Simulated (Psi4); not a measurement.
# One shape, several levels: doublet [SiBrCl3]+

Aim: a comparison of 3 runs (UHSE06/cc-pVDZ, UTPSSh/cc-pVDZ, UB3LYP/6-31G*) of doublet [SiBrCl3]+. 

The calculation is run with Psi4 1.11.

2 further runs of the same task are left out: 2 that didn't finish.

### 1 The system as given

[SiBrCl3]+: 5 atoms, total charge +1, spin state doublet. As SMILES of the parent species, `Cl[Si](Cl)(Cl)Br`. Geometry: relaxed at PBE0-D4/def2-TZVP. That shape belongs to the parent species and isn't relaxed for this state.

Bond lengths: Cl1–Si2 2.023 Å, Si2–Cl3 2.023 Å, Si2–Cl4 2.023 Å, Si2–Br5 2.188 Å. Angles: Cl1–Si2–Cl3 109.3°, Cl1–Si2–Cl4 109.3°, Cl1–Si2–Br5 109.7°, Cl3–Si2–Cl4 109.3°, Cl3–Si2–Br5 109.7°, Cl4–Si2–Br5 109.7°.

### 2 A single-point energy at UHSE06/cc-pVDZ (run 1)

File input.in:

```
memory 1.6 GB

molecule {
  1 2
  Cl    -0.852900    -0.217700     1.821600
  Si     0.003400    -0.042600    -0.003200
  Cl     1.690500    -1.158200    -0.059200
  Cl    -1.285700    -0.709700    -1.412800
  Br     0.494400     2.054400    -0.387900
  symmetry c1
  no_reorient
  no_com
}

set {
  basis cc-pVDZ
  reference uks
  puream true
  e_convergence 1e-09
  d_convergence 1e-08
  scf_type pk
  dft_radial_points 99
  dft_spherical_points 590
  maxiter 100
}

e, wfn = energy("hse06", return_wfn=True)
oeprop(wfn, "LOWDIN_CHARGES", "WIBERG_LOWDIN_INDICES", "MULLIKEN_CHARGES")
```

Command:

```bash
psi4 -i input.in -o input.out -n 1
```

input.out:

```text
[...]
  Running in c1 symmetry.
[...]
  Nuclear repulsion =  718.568526331859971
[...]
  Multiplicity = 2
[...]
  Nalpha       = 50
  Nbeta        = 49
[...]
    Number of basis functions: 99
[...]
   @UKS iter   1: -4243.04394084225351   -5.84755e-01   6.14201e-03 DIIS/ADIIS
[...]
   @UKS iter  26: -4243.20284088445896   -2.36469e-11   9.30677e-09 DIIS
[...]
   @S^2 Observed:                7.538164854E-01
[...]
  @UKS Final Energy: -4243.20284088445896
   => Energetics <=
    Nuclear Repulsion Energy =            718.5685263318599709
    One-Electron Energy =               -7300.2204914121575712
    Two-Electron Energy =                2487.8484632327699728
    DFT Exchange-Correlation Energy =    -149.3993390369310248
    Empirical Dispersion Energy =           0.0000000000000000
    VV10 Nonlocal Energy =                  0.0000000000000000
    Total Energy =                      -4243.2028408844589649
[...]
 Multipole Moments:
 ------------------------------------------------------------------------------------
     Multipole            Electronic (a.u.)      Nuclear  (a.u.)        Total (a.u.)
 ------------------------------------------------------------------------------------
 L = 1.  Multiply by 2.5417464519 to convert [e a0] to [Debye]
 Dipole X            :        -18.2789611           18.3944051            0.1154440
 Dipole Y            :        -66.7568450           67.7512169            0.9943720
 Dipole Z            :         14.1133716          -14.5095062           -0.3961345
 Magnitude           :                                                    1.0765805
[...]
  Mulliken Charges: (a.u.)
   Center  Symbol    Alpha    Beta     Spin     Total
       1    CL     8.54146  8.41333  0.12812  0.04521
       2    SI     6.71616  6.79953 -0.08337  0.48430
       3    CL     8.54148  8.41332  0.12816  0.04520
       4    CL     8.57584  8.31874  0.25710  0.10542
       5    BR    17.62506 17.05508  0.56998  0.31986
   Total alpha = 50.00000, Total beta = 49.00000, Total charge =  1.00000
  Lowdin Charges: (a.u.)
   Center  Symbol    Alpha    Beta     Spin     Total
       1    CL     8.45059  8.32570  0.12489  0.22370
[...]
```

Run time: 2.3 min. Hardware: 1 thread of Intel Xeon 6975P-C (Granite Rapids), shared host; peak memory 1 GiB.

### 3 Energy and gradient at UTPSSh/cc-pVDZ (run 2)

File calc.py:

```python
import psi4

psi4.set_memory(1600000000)
psi4.set_num_threads(1)
psi4.core.set_output_file('psi4.out', False)

mol = psi4.geometry("""
1 2
Cl    -0.852900    -0.217700     1.821600
Si     0.003400    -0.042600    -0.003200
Cl     1.690500    -1.158200    -0.059200
Cl    -1.285700    -0.709700    -1.412800
Br     0.494400     2.054400    -0.387900
symmetry c1
no_reorient
no_com
""")

psi4.set_options({
    'reference': 'uks',
    'puream': True,
    'e_convergence': 1e-09,
    'd_convergence': 1e-08,
    'scf_type': 'pk',
    'dft_radial_points': 99,
    'dft_spherical_points': 590,
    'maxiter': 100,
})

e, wfn = psi4.gradient('tpssh/cc-pVDZ', return_wfn=True)
psi4.oeprop(wfn, 'QUADRUPOLE', 'WIBERG_LOWDIN_INDICES', 'MULLIKEN_CHARGES')
print('gradient / Eh bohr^-1')
print(e.np.round(6))
print(f'energy = {wfn.energy():.10f} Eh')
```

Command:

```bash
python calc.py
```

psi4.out:

```text
[...]
  Running in c1 symmetry.
[...]
  Nuclear repulsion =  718.568526331859971
[...]
  Multiplicity = 2
[...]
  Nalpha       = 50
  Nbeta        = 49
[...]
    Number of basis functions: 99
[...]
   @UKS iter   1: -4243.83504567457749   -5.48047e-01   6.26875e-03 ADIIS/DIIS
[...]
   @UKS iter  26: -4243.99804724930436   -5.45697e-12   7.62917e-09 DIIS
[...]
   @S^2 Observed:                7.524909052E-01
[...]
  @UKS Final Energy: -4243.99804724930436
   => Energetics <=
    Nuclear Repulsion Energy =            718.5685263318599709
    One-Electron Energy =               -7300.3473408969239244
    Two-Electron Energy =                2515.2915669420476661
    DFT Exchange-Correlation Energy =    -177.5107996262878771
    Empirical Dispersion Energy =           0.0000000000000000
    VV10 Nonlocal Energy =                  0.0000000000000000
    Total Energy =                      -4243.9980472493043635
[...]
  -Total Gradient:
     Atom            X                  Y                   Z
    ------   -----------------  -----------------  -----------------
       1        0.003205618562    -0.003479819494    -0.010196680809
       2       -0.000863077654     0.016108970787    -0.002341329603
       3       -0.007543998239     0.004137490158     0.000391892459
       4        0.005860097213    -0.000475566321     0.009593501187
       5       -0.000660022753    -0.016289831678     0.002566210565
[...]
 Multipole Moments:
 ------------------------------------------------------------------------------------
     Multipole            Electronic (a.u.)      Nuclear  (a.u.)        Total (a.u.)
 ------------------------------------------------------------------------------------
 L = 1.  Multiply by 2.5417464519 to convert [e a0] to [Debye]
 Dipole X            :        -18.2817554           18.3944051            0.1126498
 Dipole Y            :        -66.9874231           67.7512169            0.7637939
 Dipole Z            :         14.3608634          -14.5095062           -0.1486428
 Magnitude           :                                                    0.7862352
 L = 2.  Multiply by 1.3450342976 to convert [e a0^2] to [Debye ang]
 Quadrupole XX       :       -392.0566578          348.5557931          -43.5008646
 Quadrupole XY       :        -73.5187781           74.7449533            1.2261752
[...]
```

Standard output:

```text
gradient / Eh bohr^-1
[[ 0.003206 -0.00348  -0.010197]
 [-0.000863  0.016109 -0.002341]
 [-0.007544  0.004137  0.000392]
 [ 0.00586  -0.000476  0.009594]
 [-0.00066  -0.01629   0.002566]]
energy = -4243.9980472493 Eh
```

Wall time 4.8 min (1 thread of Intel Xeon 6975P-C (Granite Rapids), shared host); peak memory 1 GiB.

### 4 Energy and gradient at UB3LYP/6-31G(d) (Cartesian functions) (run 3)

File input.in:

```
memory 1600 mb

molecule molecule1 {
  1 2
  Cl    -0.852900    -0.217700     1.821600
  Si     0.003400    -0.042600    -0.003200
  Cl     1.690500    -1.158200    -0.059200
  Cl    -1.285700    -0.709700    -1.412800
  Br     0.494400     2.054400    -0.387900
  symmetry c1
  no_reorient
  no_com
}

set {
  basis 6-31G*
  reference uks
  puream false
  e_convergence 1e-09
  d_convergence 1e-08
  scf_type pk
  dft_radial_points 99
  dft_spherical_points 590
  maxiter 100
}

result, w = gradient("b3lyp", return_wfn=True)
oeprop(w, "DIPOLE", "LOWDIN_CHARGES", "MAYER_INDICES", title="B3LYP")
print_variables()
```

Command:

```bash
psi4 -i input.in -o input.out -n 1
```

input.out:

```text
[...]
  Running in c1 symmetry.
[...]
  Nuclear repulsion =  718.568526331859971
[...]
  Multiplicity = 2
[...]
  Nalpha       = 50
  Nbeta        = 49
[...]
    Number of basis functions: 111
[...]
   @UKS iter   1: -4243.38655656711944   -4.75270e-01   1.47457e-02 ADIIS/DIIS
[...]
   @UKS iter  31: -4243.74661461098094   -1.22782e-10   7.35206e-09 DIIS
[...]
   @S^2 Observed:                7.530674242E-01
[...]
  @UKS Final Energy: -4243.74661461098094
   => Energetics <=
    Nuclear Repulsion Energy =            718.5685263318599709
    One-Electron Energy =               -7299.7548615954656270
    Two-Electron Energy =                2495.7770809599887798
    DFT Exchange-Correlation Energy =    -158.3373603073639799
    Empirical Dispersion Energy =           0.0000000000000000
    VV10 Nonlocal Energy =                  0.0000000000000000
    Total Energy =                      -4243.7466146109809415
[...]
  -Total Gradient:
     Atom            X                  Y                   Z
    ------   -----------------  -----------------  -----------------
       1        0.001627816792    -0.000899758103    -0.003881259324
       2        0.007673394218     0.021462057914    -0.009777790901
       3       -0.008189547511    -0.000753234488     0.000806128679
       4        0.004362864532    -0.002639455937     0.006522649669
       5       -0.005472568516    -0.017171892450     0.006335949372
[...]
 Multipole Moments:
 ------------------------------------------------------------------------------------
     Multipole            Electronic (a.u.)      Nuclear  (a.u.)        Total (a.u.)
 ------------------------------------------------------------------------------------
 L = 1.  Multiply by 2.5417464519 to convert [e a0] to [Debye]
 Dipole X            :        -18.1075555           18.3944051            0.2868496
 Dipole Y            :        -66.8607353           67.7512169            0.8904816
 Dipole Z            :         14.2090859          -14.5095062           -0.3004202
 Magnitude           :                                                    0.9825948
[...]
```

It took 47 s on 1 thread of Intel Xeon 6975P-C (Granite Rapids), shared host; peak memory 0.63 GiB.

### 5 The series

| run | level | task | Cartesian functions | energy (Eh) | HOMO energy (eV) | LUMO energy (eV) | ⟨S²⟩ | wall time |
| --- | --- | --- | --- | --- | --- | --- | --- | --- |
| 1 | UHSE06/cc-pVDZ | energy | no | -4243.202841 | -14.10 | -13.51 | 0.754 | 2.3 min |
| 2 | UTPSSh/cc-pVDZ | gradient | no | -4243.998047 | -13.91 | -13.31 | 0.752 | 4.8 min |
| 3 | UB3LYP/6-31G* (Cartesian functions) | gradient | yes | -4243.746615 | -14.34 | -13.26 | 0.753 | 47 s |

### 6 Outcome

```
                                 quantity           value
                      run 3: total energy  -4243.74661 Eh
run 3: HOMO energy (highest over α and β)       -14.34 eV
 run 3: LUMO energy (lowest over α and β)       -13.26 eV
                              run 3: ⟨S²⟩           0.753
          run 3: largest force on an atom      1.275 eV/Å
```

Totals of different functionals can't be ranked against each other. All runs together took 7.9 min, the longest 4.8 min.
